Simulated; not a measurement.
# HfSi3B2: candidate structures, part 4 of 4

Which of 2 starting structures gives the lowest energy for HfSi3B2? Each is relaxed alike.

DFT PBE, scalar-relativistic, plane waves, PAW. Earlier steps stand in the parts before.

### Step 8. The relaxation (candidate B)

File input.yaml:

```yaml
crystal:
  lattice:
    - [5.0658541618, 0.0, 0.0]
    - [-2.5329270809, 4.387158396, 0.0]
    - [0.0, 0.0, 3.1664767825]
  atoms:
    - { symbol: Hf, position: [0.0, 0.0, 0.0] }
    - { symbol: Si, position: [0.5, 0.0, 0.5] }
    - { symbol: Si, position: [0.5, 0.5, 0.5] }
    - { symbol: Si, position: [0.0, 0.5, 0.5] }
    - { symbol: B, position: [0.3333333333, 0.6666666667, 0.0] }
    - { symbol: B, position: [0.6666666667, 0.3333333333, 0.0] }
basis:
  ecutwfc: 420
kpoints:
  mp_grid: { grid: [12, 12, 12] }
hamiltonian:
  xc: pbe
scf:
  occupations: { method: gaussian, width: 0.1 }
output:
  forces: true
  stress: true
  eigenvalues: true
relax:
  adjacent_minimum: "off"
  f_tol: 0.01
  max_steps: 80
  cell: { stress_tol: 0.05 }
```

Command:

```
> dft run input.yaml --threads 1 --pin off --max-ram 2560MiB --backend cpu --events-out ev --progress --plain --runs-dir out
```

Standard output:

```text
Warning: RAYON_NUM_THREADS=1 ignored (pool sized by the plan → 1); use --threads N
Engine: dft, aarch64-unknown-linux-gnu
Pseudopotentials: kind: paw
Pseudopotential: Hf, paw, valence charge 26, recommended cutoff 420 eV (normal), Hf.paw
Pseudopotential: Si, paw, valence charge 4, recommended cutoff 420 eV (normal), Si.paw
Pseudopotential: B, paw, valence charge 3, recommended cutoff 420 eV (normal), B.paw
Functional definition: PBE
  parameter kappa = 0.804
  parameter beta = 0.06672455060314922
  exchange = pbe_x(kappa = kappa, mu = beta*pi^2/3)
  correlation = pbe_c(beta = beta)
Crystal: 6 atoms, lattice volume = 70.374 Å³
Basis set: ecut = 420 eV, 1361 PW (Γ), exchange–correlation on 72×72×48 points (8 copies of the dense FFT grid, shifted against one another)
Bands: 28, of which v1, the nominal top of the filled ones, is band 22 counted from 1 (21 counted from 0)
Symmetry: 24 space group operations
Space group: P6/mmm (ITA 191), of the structure as read, at distance tolerance 4.1e-5 Å
k-points: 133 of 1728
Non-local potential: Hf, projectors of the file, l = 0: 3, l = 1: 2, l = 2: 2, l = 3: 3
Non-local potential: Si, projectors of the file, l = 0: 2, l = 1: 2, l = 2: 2
Non-local potential: B, projectors of the file, l = 0: 2, l = 1: 2, l = 2: 1
PAW form: soft (Blöchl's): semilocal exchange-correlation on the pseudo side does not see the compensation charge
PAW one-centre angular grid: Hf, 590 points (default); XC on 64 Gauss nodes
PAW one-centre angular grid: Si, 110 points (default); XC on 64 Gauss nodes
PAW one-centre angular grid: B, 110 points (default); XC on 64 Gauss nodes
Initial density: superposition of atomic densities (neutral atoms: chi_scale 0, normalization atom), corrected by the library's trained network
Initial wavefunctions: pseudopotential atomic-orbital guess
Functional: x = pbe(κ = 0.804, μ = 0.2195149727645171), c = pbe(β = 0.06672455060314922)
SCF iter   1: F=—  HF=-17938.651129 eV  |F-HF|=—  |Δ(HF+E_count)|=         —  Δρ=8.40e-3  dr2=1.87e-1  ethr=1.77e-3  ⟨swp⟩=5.4  Hψ=15808  notcnv=0
preconditioner: auto → Kerker (q_TF=auto, 2.523 Å⁻¹)  [metal: Δε(μ)=0.001 eV  Ē_g=10.893 eV  σ=0.100 eV  W_gap=0.00  n_scr=26 (ndim 8)  ℏωp=26.6 eV  f_vac=0.000  D(μ)=3.34/eV (n_scr^D=32)]
SCF iter   2: F=—  HF=-17938.624258 eV  |F-HF|=—  |Δ(HF+E_count)|=   2.69e-2  Δρ=3.80e-3  dr2=3.17e-2  ethr=4.25e-4  ⟨swp⟩=1.1  Hψ=4801  notcnv=0  defer=3
SCF iter   3: F=—  HF=-17938.618838 eV  |F-HF|=—  |Δ(HF+E_count)|=   5.42e-3  Δρ=1.33e-3  dr2=2.53e-3  ethr=7.20e-5  ⟨swp⟩=2.0  Hψ=5783  notcnv=0  defer=7
SCF iter   4: F=—  HF=-17938.617381 eV  |F-HF|=—  |Δ(HF+E_count)|=   1.46e-3  Δρ=8.23e-4  dr2=5.47e-4  ethr=5.76e-6  ⟨swp⟩=2.0  Hψ=6491  notcnv=0  defer=8
SCF iter   5: F=—  HF=-17938.617225 eV  |F-HF|=—  |Δ(HF+E_count)|=   1.56e-4  Δρ=1.57e-4  dr2=3.04e-5  ethr=1.24e-6  ⟨swp⟩=2.0  Hψ=5417  notcnv=0  defer=7
SCF iter   6: F=—  HF=-17938.617191 eV  |F-HF|=—  |Δ(HF+E_count)|=   3.44e-5  Δρ=4.35e-5  dr2=2.36e-6  ethr=6.92e-8  ⟨swp⟩=2.0  Hψ=6604  notcnv=0  defer=99
SCF iter   7: F=—  HF=-17938.617191 eV  |F-HF|=—  |Δ(HF+E_count)|=   7.53e-8  Δρ=1.10e-5  dr2=1.60e-7  ethr=5.37e-9  ⟨swp⟩=2.0  Hψ=4293  notcnv=0  defer=107
SCF iter   8: F=-17938.617190 eV  HF=-17938.617190 eV  |F-HF|=2.20e-9  |Δ(HF+E_count)|=   9.15e-8  Δρ=1.81e-6  dr2=3.80e-9  ethr=2.27e-10  ⟨swp⟩=7.9  Hψ=15221  notcnv=0
SCF 1 converged in 8 iterations: F = -17938.617190 eV  dr2 = 3.80e-9
relax step   1: F+E_penalty+E_count = -17938.61719041 eV  Δ(F+E_penalty+E_count) = +0.000e0 eV  max|allowed force component| = 1.014e-16 eV/Å  Δτ_max = 0.0000 Å  P = +0.621 GPa  Ω = 70.374 Å³  (8 SCF iters, dr2 threshold 1.00e-7 eV, accepted)
Crystal: 6 atoms, lattice volume = 70.744 Å³
Basis set: ecut = 420 eV, 1385 PW (Γ), exchange–correlation on 72×72×48 points (8 copies of the dense FFT grid, shifted against one another)
Initial density: handed on by an earlier stage of this run
Initial wavefunctions: those handed on with the density
iter 1 solved again at ethr=2.89e-6 eV; its pass at ethr=3.10e-3 eV (dr2=1.27e-3 eV) is discarded
SCF iter   1: F=—  HF=-17938.626757 eV  |F-HF|=—  |Δ(HF+E_count)|=         —  Δρ=1.38e-3  dr2=1.37e-3  ethr=2.89e-6  ⟨swp⟩=2.1  Hψ=19409  notcnv=0
preconditioner: auto → Kerker (q_TF=auto, 2.521 Å⁻¹)  [metal: Δε(μ)=0.002 eV  Ē_g=10.823 eV  σ=0.100 eV  W_gap=0.01  n_scr=26 (ndim 8)  ℏωp=26.5 eV  f_vac=0.000  D(μ)=3.32/eV (n_scr^D=32)]
SCF iter   2: F=—  HF=-17938.626460 eV  |F-HF|=—  |Δ(HF+E_count)|=   2.97e-4  Δρ=8.12e-4  dr2=4.91e-4  ethr=2.89e-6  ⟨swp⟩=1.0  Hψ=3727  notcnv=0
SCF iter   3: F=—  HF=-17938.626268 eV  |F-HF|=—  |Δ(HF+E_count)|=   1.92e-4  Δρ=1.10e-4  dr2=1.08e-5  ethr=1.11e-6  ⟨swp⟩=3.0  Hψ=6763  notcnv=0
SCF iter   4: F=—  HF=-17938.626263 eV  |F-HF|=—  |Δ(HF+E_count)|=   5.20e-6  Δρ=6.74e-5  dr2=3.23e-6  ethr=2.47e-8  ⟨swp⟩=2.0  Hψ=6625  notcnv=0
SCF iter   5: F=-17938.626261 eV  HF=-17938.626261 eV  |F-HF|=1.20e-7  |Δ(HF+E_count)|=   2.12e-6  Δρ=2.65e-5  dr2=3.28e-7  ethr=1.36e-9  ⟨swp⟩=3.4  Hψ=16390  notcnv=0
SCF 2 converged in 5 iterations: F = -17938.626261 eV  dr2 = 3.28e-7
relax step   2: F+E_penalty+E_count = -17938.62626055 eV  Δ(F+E_penalty+E_count) = -9.070e-3 eV  max|allowed force component| = 1.037e-16 eV/Å  Δτ_max = 0.0000 Å  P = +0.385 GPa  Ω = 70.744 Å³  energy of the carried Pulay correction = -2.194e-4 eV  (5 SCF iters, dr2 threshold 6.00e-7 eV, accepted)
Crystal: 6 atoms, lattice volume = 70.883 Å³
iter 1 solved again at ethr=6.27e-8 eV; its pass at ethr=3.10e-3 eV (dr2=2.76e-5 eV) is discarded
SCF iter   1: F=—  HF=-17938.626455 eV  |F-HF|=—  |Δ(HF+E_count)|=         —  Δρ=1.72e-4  dr2=2.64e-5  ethr=6.27e-8  ⟨swp⟩=2.1  Hψ=18821  notcnv=0
preconditioner: auto → Kerker (q_TF=auto, 2.520 Å⁻¹)  [metal: Δε(μ)=0.002 eV  Ē_g=10.812 eV  σ=0.100 eV  W_gap=0.01  n_scr=26 (ndim 8)  ℏωp=26.5 eV  f_vac=0.000  D(μ)=3.31/eV (n_scr^D=32)]
SCF iter   2: F=—  HF=-17938.626420 eV  |F-HF|=—  |Δ(HF+E_count)|=   3.48e-5  Δρ=9.53e-5  dr2=7.67e-6  ethr=6.01e-8  ⟨swp⟩=1.2  Hψ=3771  notcnv=0
SCF iter   3: F=-17938.626417 eV  HF=-17938.626418 eV  |F-HF|=4.02e-7  |Δ(HF+E_count)|=   2.64e-6  Δρ=1.76e-5  dr2=2.56e-7  ethr=1.07e-9  ⟨swp⟩=3.8  Hψ=16603  notcnv=0
SCF 3 converged in 3 iterations: F = -17938.626417 eV  dr2 = 2.56e-7
relax step   3: F+E_penalty+E_count = -17938.62641725 eV  Δ(F+E_penalty+E_count) = -1.567e-4 eV  max|allowed force component| = 3.161e-17 eV/Å  Δτ_max = 0.0000 Å  P = +0.142 GPa  Ω = 70.883 Å³  energy of the carried Pulay correction = -3.010e-4 eV  (3 SCF iters, dr2 threshold 4.72e-7 eV, accepted)
Crystal: 6 atoms, lattice volume = 70.949 Å³
iter 1 solved again at ethr=3.11e-8 eV; its pass at ethr=3.10e-3 eV (dr2=1.37e-5 eV) is discarded
SCF iter   1: F=—  HF=-17938.626443 eV  |F-HF|=—  |Δ(HF+E_count)|=         —  Δρ=1.17e-4  dr2=1.38e-5  ethr=3.11e-8  ⟨swp⟩=2.0  Hψ=18543  notcnv=0
preconditioner: auto → Kerker (q_TF=auto, 2.519 Å⁻¹)  [metal: Δε(μ)=0.000 eV  Ē_g=10.809 eV  σ=0.100 eV  W_gap=0.00  n_scr=26 (ndim 8)  ℏωp=26.5 eV  f_vac=0.000  D(μ)=3.32/eV (n_scr^D=32)]
SCF iter   2: F=—  HF=-17938.626411 eV  |F-HF|=—  |Δ(HF+E_count)|=   3.19e-5  Δρ=5.63e-5  dr2=3.04e-6  ethr=3.11e-8  ⟨swp⟩=2.7  Hψ=6166  notcnv=0
SCF iter   3: F=—  HF=-17938.626410 eV  |F-HF|=—  |Δ(HF+E_count)|=   9.39e-7  Δρ=1.51e-5  dr2=1.64e-7  ethr=6.91e-9  ⟨swp⟩=2.0  Hψ=6106  notcnv=0
SCF iter   4: F=-17938.626410 eV  HF=-17938.626410 eV  |F-HF|=3.01e-8  |Δ(HF+E_count)|=   1.99e-7  Δρ=7.10e-6  dr2=3.95e-8  ethr=2.32e-10  ⟨swp⟩=4.1  Hψ=13089  notcnv=0
SCF 4 converged in 4 iterations: F = -17938.626410 eV  dr2 = 3.95e-8
relax step   4: F+E_penalty+E_count = -17938.62640987 eV  Δ(F+E_penalty+E_count) = +7.385e-6 eV  max|allowed force component| = 1.072e-16 eV/Å  Δτ_max = 0.0000 Å  P = -0.000 GPa  Ω = 70.949 Å³  energy of the carried Pulay correction = -3.391e-4 eV  (4 SCF iters, dr2 threshold 1.02e-7 eV, accepted)
Initial wavefunctions: pseudopotential atomic-orbital guess (no wavefunctions were taken with the density)
iter 1 solved again at ethr=1.46e-7 eV; its pass at ethr=3.10e-3 eV (dr2=6.43e-5 eV) is discarded
SCF iter   1: F=—  HF=-17938.626826 eV  |F-HF|=—  |Δ(HF+E_count)|=         —  Δρ=2.46e-5  dr2=8.08e-8  ethr=1.46e-7  ⟨swp⟩=3.0  Hψ=25692  notcnv=0
preconditioner: auto → Kerker (q_TF=auto, 2.519 Å⁻¹)  [metal: Δε(μ)=0.003 eV  Ē_g=10.808 eV  σ=0.100 eV  W_gap=0.02  n_scr=26 (ndim 8)  ℏωp=26.5 eV  f_vac=0.000  D(μ)=3.33/eV (n_scr^D=32)]
SCF iter   2: F=—  HF=-17938.626796 eV  |F-HF|=—  |Δ(HF+E_count)|=   2.93e-5  Δρ=1.39e-5  dr2=2.88e-8  ethr=1.84e-10  ⟨swp⟩=2.0  Hψ=6663  notcnv=0
SCF iter   3: F=—  HF=-17938.626796 eV  |F-HF|=—  |Δ(HF+E_count)|=   5.95e-8  Δρ=7.52e-6  dr2=8.67e-9  ethr=6.55e-11  ⟨swp⟩=2.5  Hψ=6713  notcnv=0
SCF iter   4: F=—  HF=-17938.626796 eV  |F-HF|=—  |Δ(HF+E_count)|=   2.48e-8  Δρ=6.55e-7  dr2=2.32e-10  ethr=1.97e-11  ⟨swp⟩=2.0  Hψ=6123  notcnv=0
SCF iter   5: F=-17938.626796 eV  HF=-17938.626796 eV  |F-HF|=3.64e-12  |Δ(HF+E_count)|=  1.82e-11  Δρ=2.21e-7  dr2=2.24e-11  ethr=1.00e-12  ⟨swp⟩=4.6  Hψ=14202  notcnv=0
SCF 5 converged in 5 iterations: F = -17938.626796 eV  dr2 = 2.24e-11
relax step   5: F+E_penalty+E_count = -17938.62679647 eV  Δ(F+E_penalty+E_count) = -3.866e-4 eV  max|allowed force component| = 9.946e-17 eV/Å  Δτ_max = 0.0000 Å  P = +0.005 GPa  Ω = 70.949 Å³  stress off target by 9.95e-3 GPa  SCF on the basis re-selected at this cell (its energy is not comparable with the rows above)  (5 SCF iters)
basis re-selected at this cell: Δ(F+E_penalty+E_count) = -3.866e-4 eV, ΔP = +0.005 GPa vs the last step (what re-selecting the basis moved, of the pressure what is left beyond the Pulay correction that the steps carried, after the strain that the cell walked since its last selection, with what the two solves' SCF thresholds leave and, on support functions, any second-order correction that the steps lacked; it is no measure of the basis error at this ecutwfc). This SCF's stress stands 9.95e-3 GPa from its target on what of the cell is left free (relax.cell.stress_tol is 5.00e-2 GPa) and its largest allowed force component is 9.95e-17 eV/Å (relax.f_tol is 1.00e-2 eV/Å): within both
SCF converged after 5 iterations
Free energy (F): -17938.626796 eV
Harris-Foulkes:  -17938.626796 eV  (|F-HF|=3.64e-12)
Internal energy: -17938.610171 eV  (E = F + TS)
E sigma→0 (E₀):  -17938.618484 eV
Entropy (-TS):   -0.016626 eV (-2.771 meV/atom)
Fermi energy:    15.400172 eV
--- Per-component energies (eV) ---
  E_band       = 62.670971
  E_kinetic    = 653.866696
  E_local      = -6760.934823  (includes V_loc(G=0)·N_el)
  E_nonlocal   = -1148.001227
  E_hartree    = 3197.025844
  E_xc         = -535.540694
  E_vxc        = -490.724565  (∫ρ·V_xc dr)
  E_paw        = -8620.724092  (= ΣΔE_a)
  E_vpaw       = 1414.413068  (= ΣTr[D̂ρ^β])
  E_aug_tail   = 0.000011  (compensation charges beyond the density's cutoff)
  E_ewald      = -4724.301885
  E_smearing   = -0.016626  (= −TS)
  E_closure    = 0.000000  (closes the sum)
  Σ components = -17938.626796   (vs F -17938.626796, Δ=0.00e0)
--- Forces (eV/Å), atoms counted from 1 ---
  atom   1  Hf     0.00000000     0.00000000     0.00000000
  atom   2  Si     0.00000000     0.00000000     0.00000000
  atom   3  Si     0.00000000    -0.00000000     0.00000000
  atom   4  Si     0.00000000    -0.00000000     0.00000000
  atom   5  B     -0.00000000    -0.00000000     0.00000000
  atom   6  B      0.00000000     0.00000000    -0.00000000
  max |Σ_I F_I| component: 1.84e-30 eV/Å
--- Stress (GPa, compression-positive) ---
        0.009950      -0.000000      -0.000000
       -0.000000       0.009950       0.000000
       -0.000000       0.000000      -0.006030
  P = ⅓ Tr σ = 0.0046 GPa (0.046 kbar)
--- Band table (eV; the first three rows and the last of 133) ---
  k-point 0: bands = ["-47.0329", "-15.8047", "-15.8047", "-15.3178", "0.1112", "2.9286", "2.9436", "2.9965", "2.9965", "3.0116", "3.0116", "3.0627", "5.1182", "6.3973", "6.3973", "9.7776", "9.7776", "11.7132", "11.7470", "14.7388", "15.5368", "17.6347", "17.6347", "18.3264", "18.4297", "18.4297", "18.8803", "18.8803"]
  k-point 1: bands = ["-47.0314", "-15.8010", "-15.8010", "-15.3499", "0.2079", "2.9297", "2.9437", "2.9952", "2.9952", "3.0137", "3.0137", "3.0591", "5.1916", "6.4972", "6.4972", "9.8184", "9.8184", "10.7446", "12.1623", "14.2365", "16.2031", "17.0350", "17.0350", "18.0580", "18.0580", "18.5202", "18.5202", "18.6630"]
  k-point 2: bands = ["-47.0274", "-15.7910", "-15.7910", "-15.4367", "0.4953", "2.9325", "2.9441", "2.9919", "2.9919", "3.0198", "3.0198", "3.0498", "5.4098", "6.7957", "6.7957", "9.2498", "9.9334", "9.9334", "12.7725", "13.1278", "16.1282", "16.1282", "16.2153", "16.2153", "17.2009", "18.6166", "18.6166", "19.8484"]
  k-point 132: bands = ["-47.0107", "-15.7778", "-15.7527", "-15.7527", "2.9422", "2.9453", "2.9750", "2.9750", "3.0152", "3.0429", "3.0429", "4.2263", "4.2263", "5.9684", "5.9684", "8.7057", "8.7935", "11.6557", "11.6557", "13.0856", "13.0856", "16.1274", "16.5991", "16.6842", "17.5010", "17.5010", "18.0685", "18.0685"]
--- Relaxed structure (4 steps of the walk, 4 accepted, 1 SCFs on fresh bases) ---
  F+E_penalty+E_count = -17938.62679647 eV   max|allowed force component| = 9.946e-17 eV/Å   (the final SCF, on the basis selected at the relaxed cell)
  cell:  # Å, volume = 70.9485 Å³
    - [5.105863811892638, 2.5206804339906312e-33, 1.1815689534331084e-34]
    - [-2.552931905946319, 4.421807769362675, -2.4969490005119944e-35]
    - [7.385547507813295e-35, 2.461849169271098e-35, 3.1424925756306927]
  atoms:
    - { symbol: Hf, position: [-1.1469488926205048e-34, -1.1051028267301665e-35, 5.147557589468029e-85] }
    - { symbol: Si, position: [0.5, -1.5623867550323015e-35, 0.5000000000000001] }
    - { symbol: Si, position: [0.5, 0.5000000000000001, 0.5000000000000001] }
    - { symbol: Si, position: [5.551115123125783e-17, 0.5000000000000001, 0.5000000000000001] }
    - { symbol: B, position: [0.33333333333333337, 0.6666666666666669, -1.3363823550460978e-51] }
    - { symbol: B, position: [0.6666666666666667, 0.33333333333333337, 0.0] }
```

Run time: 79 s. Hardware: 1 thread of Arm Neoverse V2, shared host; peak memory 0.5 GiB.

Relaxation path:

```csv
step,energy from step 1 (eV/cell),largest force component (eV/Å),pressure (GPa),volume (Å³)
1,0.0000,0.0000,0.62,70.37
2,-0.0091,0.0000,0.38,70.74
3,-0.0092,0.0000,0.14,70.88
4,-0.0092,0.0000,0.00,70.95
5,-0.0096,0.0000,0.00,70.95
```

Step 1 is the start. Step 5 repeats the geometry before it on a plane-wave basis chosen anew for that cell, so its energy need not be comparable with the rows above.

|  | before | after | change |
| --- | --- | --- | --- |
| a (Å) | 5.066 | 5.106 | +0.8 % |
| b (Å) | 5.066 | 5.106 | +0.8 % |
| c (Å) | 3.166 | 3.142 | -0.8 % |
| volume (Å³/atom) | 11.73 | 11.82 | +0.8 % |
| shortest distance (Å) | 2.155 | 2.154 | 0.0 % |
| space group (0.01 Å) | P6/mmm | P6/mmm | same |

The run keeps the 24 symmetry operations of the start, so it could not have lowered the symmetry.

### Step 9. Changing settings: occupations.method cold, occupations.width 0.005, dr2_threshold 1.0e-06

File input.yaml:

```yaml
crystal:
  lattice:
    - [5.1058638119, 0.0, 0.0]
    - [-2.5529319059, 4.4218077694, 0.0]
    - [0.0, 0.0, 3.1424925756]
  atoms:
    - { symbol: Hf, position: [0.0, 0.0, 0.0] }
    - { symbol: Si, position: [0.5, 0.0, 0.5] }
    - { symbol: Si, position: [0.5, 0.5, 0.5] }
    - { symbol: Si, position: [0.0, 0.5, 0.5] }
    - { symbol: B, position: [0.3333333333, 0.6666666667, 0.0] }
    - { symbol: B, position: [0.6666666667, 0.3333333333, 0.0] }
basis:
  ecutwfc: 420
kpoints:
  mp_grid: { grid: [12, 12, 12] }
hamiltonian:
  xc: pbe
scf:
  occupations: { method: cold, width: 0.005 }
  convergence: { dr2_threshold: 1.0e-06 }
output:
  forces: true
  eigenvalues: true
  stress: true
```

Command:

```
> dft run input.yaml --threads 1 --pin off --max-ram 2560MiB --backend cpu --events-out ev --progress --plain --runs-dir out
```

Standard output (excerpt; [...] marks lines left out):

```text
Warning: scf.convergence.dr2_threshold = 1e-6 eV is looser than this run's default, which is 1e-7 eV or tighter. The error in the forces grows as the threshold's square root, so leave the key out unless less accurate forces are enough
Warning: output.stress: scf.convergence.dr2_threshold = 1e-6 eV is looser than the 6e-10 eV advised for a printed stress (1e-10 eV for each atom of the cell: 6). What an SCF threshold leaves in a stress goes as its square root, and in the free energy as the threshold itself, and one [...]
Warning: RAYON_NUM_THREADS=1 ignored (pool sized by the plan → 1); use --threads N
[...]
[... 1 set-up line as earlier in the session ...]
[...]
E sigma→0 (E₀):  -17938.618183 eV
Entropy (-TS):   -0.000022 eV (-0.004 meV/atom)
Fermi energy:    15.398144 eV
[...]
--- Forces (eV/Å), atoms counted from 1 ---
  atom   1  Hf     0.00000000     0.00000000     0.00000000
  atom   2  Si     0.00000000     0.00000000     0.00000000
  atom   3  Si    -0.00000000     0.00000000     0.00000000
  atom   4  Si     0.00000000     0.00000000     0.00000000
  atom   5  B     -0.00000000    -0.00000000     0.00000000
  atom   6  B     -0.00000000     0.00000000     0.00000000
[...]
--- Stress (GPa, compression-positive) ---
        0.074483      -0.000000       0.000000
        0.000000       0.074483       0.000000
        0.000000       0.000000      -0.012598
  P = ⅓ Tr σ = 0.0455 GPa (0.455 kbar)
--- Band table (eV; the first three rows and the last of 133) ---
[... band rows left out ...]
[...]
```

Wall time 17 s (1 thread of Arm Neoverse V2, shared host); peak memory 0.48 GiB.

```tsv
run	ending	energy change	pressure (GPa)	gap (eV)	force (eV/Å)	cycles	time
step 8	converged	0	0.0	0.00	0.00	-	79 s
variant	converged	+0.1 meV/atom (σ→0)	0.0	0.00	0.00	7	17 s
```

Changing the smearing and convergence setting hardly moves the energy: +0.1 meV/atom.

### Step 10. Results

The summary covers parts 1 to 4.

Formation energies count from the elements, computed with the same settings in runs not shown here.

| candidate | start | space group at the end | atoms | volume (Å³/atom) | energy above the lowest (meV/atom) | gap on the mesh (eV) | formation energy (eV/atom) |
| --- | --- | --- | --- | --- | --- | --- | --- |
| B | ZrCo3B2 type (P6/mmm, No. 191) | P6/mmm | 6 | 11.82 | 0.0 | 0.00 | +0.333 |
| A | ScCo3B2 type (P6/mmm, No. 191) | P6/mmm | 6 | 11.82 | 0.0 | 0.00 | +0.333 |

In words: B and A end within 0.1 meV/atom of each other in the same space group, most likely the same structure. Other structures, not tried here, may lie lower. The lowest formation energy here, +0.33 eV/atom, is positive, so the elements lie lower than the structures tried; another structure of the compound can lie lower. The runs treat Hf without spin-orbit coupling.
